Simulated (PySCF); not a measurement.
# C4O6Th (Th(O)2(CO)4): the cost of one run

Computed with PySCF 2.14.0. Level: PBE0, Th Stuttgart RSC 1997 with ECP60, O def2-SVP, C def2-SVP; scalar-relativistic core potentials, no spin–orbit coupling.

### 1 The starting structure

11 atoms, charge 0, spin multiplicity 1.

Bond lengths: Th1–O2 1.825 Å, Th1–O3 1.825 Å, Th1–C4 2.379 Å, Th1–C6 2.379 Å, Th1–C8 2.379 Å, Th1–C10 2.379 Å, C4–O5 1.150 Å, C6–O7 1.150 Å, C8–O9 1.150 Å, C10–O11 1.150 Å. Angles: O2–Th1–O3 180.0°, O2–Th1–C4 90.0°, O2–Th1–C6 90.0°, O2–Th1–C8 90.0°, O2–Th1–C10 90.0°, O3–Th1–C4 90.0°, O3–Th1–C6 90.0°, O3–Th1–C8 90.0°, O3–Th1–C10 90.0°, C4–Th1–C6 90.0°, C4–Th1–C8 180.0°, C4–Th1–C10 90.0°, C6–Th1–C8 90.0°, C6–Th1–C10 180.0°, C8–Th1–C10 90.0°, Th1–C4–O5 180.0°, Th1–C6–O7 180.0°, Th1–C8–O9 180.0° and more.

As a file:

```mol
C4O6Th
  3D, bonds by distance, orders not assigned

 11 10  0  0  0  0  0  0  0  0999 V2000
    0.0000    0.0000    0.0000 Th  0  0
    0.0000    0.0000    1.8248 O   0  0
    0.0000    0.0000   -1.8248 O   0  0
    2.3791    0.0000    0.0000 C   0  0
    3.5291    0.0000    0.0000 O   0  0
    0.0000    2.3791    0.0000 C   0  0
    0.0000    3.5291    0.0000 O   0  0
   -2.3791    0.0000    0.0000 C   0  0
   -3.5291    0.0000    0.0000 O   0  0
   -0.0000   -2.3791    0.0000 C   0  0
   -0.0000   -3.5291    0.0000 O   0  0
  1  2  8  0
  1  3  8  0
  1  4  8  0
  1  6  8  0
  1  8  8  0
  1 10  8  0
  4  5  8  0
  6  7  8  0
  8  9  8  0
 10 11  8  0
M  END
```

Formal oxidation states: Th +4.

### 2 SCF at the start, singlet

Contents of run.py (the lines that set the calculation):

```python
mol = gto.M(atom='''
Th     0.00000     0.00000     0.00000
O      0.00000     0.00000     1.82480
O      0.00000     0.00000    -1.82480
C      2.37910     0.00000     0.00000
O      3.52910     0.00000     0.00000
C      0.00000     2.37910     0.00000
O      0.00000     3.52910     0.00000
C     -2.37910     0.00000     0.00000
O     -3.52910     0.00000     0.00000
C      0.00000    -2.37910     0.00000
O      0.00000    -3.52910     0.00000''',
    basis={'Th': 'Stuttgart RSC 1997', 'O': 'def2-SVP', 'C': 'def2-SVP'},
    ecp={'Th': 'Stuttgart RSC 1997'},
    charge=0, spin=0)
mf = dft.RKS(mol, xc='PBE0')
mf.grids.atom_grid = (50, 194)  # f atoms: unpruned, at least (60, 302)
mf = mf.density_fit()  # fitting sets: Th AutoAux, O def2-universal-JKFIT, C def2-universal-JKFIT
mf.conv_tol = 1e-08; mf.max_cycle = 55
mf.kernel(dm0)  # dm0: free metal ions and neutral atoms
```

Run with:

```bash
> OMP_NUM_THREADS=4 python run.py
```

What time and memory should one allow on 4 threads of Arm Neoverse N1, shared host?

About 23 s, with a peak of 1.3 GiB.
